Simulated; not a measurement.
# GaP: the cost of one run

All numbers below are computed with an electronic-structure code (DFT, r2SCAN, no spin polarisation, plane waves, PAW).

## 1. The cell

Symmetry: F-43m, No. 216, cubic system. The conventional cell has a = 5.421 Å, b = 5.421 Å, c = 5.421 Å, α = 90.00°, β = 90.00°, γ = 90.00°. Ga (site symmetry -43m) has 4 P at 2.35 Å as nearest neighbours. P (site symmetry -43m) has 4 Ga at 2.35 Å as nearest neighbours.

Structure file:

```
Ga P
1.0
     0.00000    2.71070    2.71070
     2.71070    0.00000    2.71070
     2.71070    2.71070    0.00000
Ga P
1 1
Direct
  0.00000 0.00000 0.00000
  0.25000 0.25000 0.25000
```

It is a restart: the density comes from an earlier run on this cell.

## 2. The calculation

The input, input.yaml:

```yaml
crystal:
  lattice:
    - [0.0, 2.710702, 2.710702]
    - [2.710702, 0.0, 2.710702]
    - [2.710702, 2.710702, 0.0]
  atoms:
    - { symbol: Ga, position: [0.0, 0.0, 0.0] }
    - { symbol: P, position: [0.25, 0.25, 0.25] }
  symmetry: { tolerance: 0.0003 }
kpoints:
  mp_grid: { grid: [8, 8, 8], shift: [0, 0, 0] }
  band_path:
    path:
      - [0.0, 0.0, 0.0]
      - [-0.5, -0.5, 0.0]
      - [-0.375, -0.375, 0.25]
      - [-0.375, 0.0, 0.375]
      - [0.0, 0.0, 0.0]
      - [0.0, 0.0, 0.5]
      - [-0.5, -0.25, 0.25]
      - [-0.5, -0.5, 0.0]
    npoints: 8
magnetization:
  spin_polarized: false
scf:
  occupations: { method: fermi_dirac }
  lower_state_search: "off"
  max_iter: 200
hamiltonian:
  pseudopotentials: { kind: paw }
  xc: r2scan
basis:
  ecutwfc: 500
  fft_grid_basis: typed
output:
  forces: true
  stress: true
  eigenvalues: true
  bader: true
  populations: true
  elf: true
  write_potential: true
  volumetric_format: npy
  dos:
    e_range: [-12, 8]
    de: 0.05
    projected: { site_lists: { Ga: [Ga], P: [P] } }
checkpoint:
  read: saved_state
```

What time and memory should one allow on 1 thread of an x86-64 CPU, shared host?

About 28 s, with a peak of 0.51 GiB.
